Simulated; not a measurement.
# RhI3 (ReO3 type): one cell under locks on the spin

Task: run RhI3 (ReO3 type) at one cell with the spin set up in several ways. Cell and atoms stay fixed. This structure was made by substitution into a known type, so it needn't be the compound's stable form.

Method: DFT PBEsol+U (U = 2 eV, J = 0.9 eV on Rh d), plane waves, PAW.

6 further runs of the same task are left out: 6 that didn't finish.

### Step 1. The system as given

The structure is cubic, space group Pm-3m (No. 221). Conventional cell: a = 5.768 Å, b = 5.768 Å, c = 5.768 Å, α = 90.00°, β = 90.00°, γ = 90.00°. Rh (site symmetry m-3m) has 6 I at 2.88 Å as nearest neighbours. I (site symmetry 4/mmm) is surrounded by 2 Rh at 2.88 Å.

As a file:

```xyz
8
Lattice="5.7679 0.0000 5.7679 0.0000 5.7679 5.7679 0.0000 0.0000 11.5359" Properties=species:S:1:pos:R:3 pbc="T T T"
Rh    0.0000    0.0000    0.0000
I     2.8840    0.0000   11.5359
I     0.0000    0.0000    2.8840
I     0.0000    2.8840   11.5359
Rh    0.0000    0.0000    5.7679
I     2.8840    0.0000    5.7679
I     0.0000    0.0000    8.6519
I     0.0000    2.8840    5.7679
```

The runs: ferromagnetic start, free, symmetry kept, no search; ferromagnetic start, free, natural orbitals of the symmetric run filled by rank; no spin polarisation; total moment locked, 4.00 μB per cell; ferrimagnetic site moments held at first, then free; site moments held (series factor 0.6; the input gives the size).

### Step 2. Ferromagnetic start, free, symmetry kept, no search

The input, input.yaml:

```yaml
crystal:
  lattice:
    - [5.76794813, 0.0, 5.76794813]
    - [0.0, 5.76794813, 5.76794813]
    - [0.0, 0.0, 11.53589626]
  atoms:
    - { symbol: Rh, position: [0.0, 0.0, 0.0], spin: 4.0 }
    - { symbol: I, position: [0.5, 0.0, 0.75] }
    - { symbol: I, position: [0.0, 0.0, 0.25] }
    - { symbol: I, position: [0.0, 0.5, 0.75] }
    - { symbol: Rh, position: [0.0, 0.0, 0.5], spin: 4.0 }
    - { symbol: I, position: [0.5, 0.0, 0.25] }
    - { symbol: I, position: [0.0, 0.0, 0.75] }
    - { symbol: I, position: [0.0, 0.5, 0.25] }
basis:
  ecutwfc: 420
  ecutrho_ratio: 4
kpoints:
  mp_grid: { grid: [4, 4, 4] }
hamiltonian:
  xc: pbesol
  hubbard:
    sites:
      - { site: 0, l: d, u: 2.0, j: 0.9 }
      - { site: 4, l: d, u: 2.0, j: 0.9 }
scf:
  occupations: { method: gaussian, width: 0.05 }
  lower_state_search: "off"
  max_iter: 150
output:
  forces: true
  stress: true
  eigenvalues: true
  populations: true
  hubbard: { sites: [{ site: 0, l: d }, { site: 4, l: d }] }
magnetization:
  spin_polarized: true
```

Command:

```sh
$ dft run input.yaml --threads 4 --pin off --max-ram 6144MiB --backend cpu --events-out ev --progress --plain --runs-dir out
```

Standard output, shortened:

```text
Warning: RAYON_NUM_THREADS=4 ignored (pool sized by the plan → 4); use --threads N
Rh: projections on atomic orbitals take those of the free atom [Ar 3d10] 4s2 4p6 4d8 5s1, of charge +0.00 (hamiltonian.pseudopotentials.projection_atoms); the dataset's partial waves leave at most 8.9e-6 of an orbital's norm unspanned inside its sphere
I: projections on atomic orbitals take those of the free atom [Kr] 4d10 5s2 5p5, of charge +0.00 (hamiltonian.pseudopotentials.projection_atoms); the dataset's partial waves leave at most 9.4e-6 of an orbital's norm unspanned inside its sphere
[...]
Pseudopotentials: kind: paw
Pseudopotential: Rh, paw, valence charge 17, recommended cutoff 420 eV (normal), Rh.paw
[...]
  spilling = 0.002227 (of n_electrons = 136.000000)
--- Occupation matrices: 2 shells (run DFT+U table (all-electron-ortho-atomic); ε = 3.87e-3) ---
  Rh0 d_4D: site group Oh (m-3m)
  Rh0 d_4D up     Tr n = 4.4950  λ = 0.756 0.756 0.994 0.994 0.994  [2× z2 0.50 (Eg 1.00) Eg(1.00) | 3× xz 0.33 (T2g 1.00) T2g(1.00)]
  Rh0 d_4D dn     Tr n = 3.7572  λ = 0.572 0.572 0.871 0.871 0.871  [2× z2 0.50 (Eg 1.00) Eg(1.00) | 3× xz 0.33 (T2g 1.00) T2g(1.00)]
  Rh4 d_4D: site group Oh (m-3m)
  Rh4 d_4D up     Tr n = 4.4950  λ = 0.756 0.756 0.994 0.994 0.994  [2× z2 0.50 (Eg 1.00) Eg(1.00) | 3× xz 0.33 (T2g 1.00) T2g(1.00)]
  Rh4 d_4D dn     Tr n = 3.7572  λ = 0.572 0.572 0.871 0.871 0.871  [2× z2 0.50 (Eg 1.00) Eg(1.00) | 3× xz 0.33 (T2g 1.00) T2g(1.00)]
  Tr n, λ and their labels are of the run-group-symmetrised matrices; stabiliser: 96 of 192 elements of G0×{1,Θ} (closed), max defect 3.0e-15 at τ = 8.2e-4
```

Wall time 40 s (4 threads of Arm Neoverse N1, shared host); peak memory 1.4 GiB.

End state: no gap, pressure -4.9 GPa, moments in spheres Rh 0.75; I 0.21 μB, largest force component 0.00 eV/Å, 96 symmetry operations imposed.

How the shells are filled (orbitals counted by the eigenvalues of the occupation matrices):

```tsv
shell	channel	electrons	over 0.8	0.2 to 0.8	under 0.2
Rh 4d (atom 1)	up	4.50	3	2	0
Rh 4d (atom 1)	down	3.76	3	2	0
```

[end of part 1 of 3]
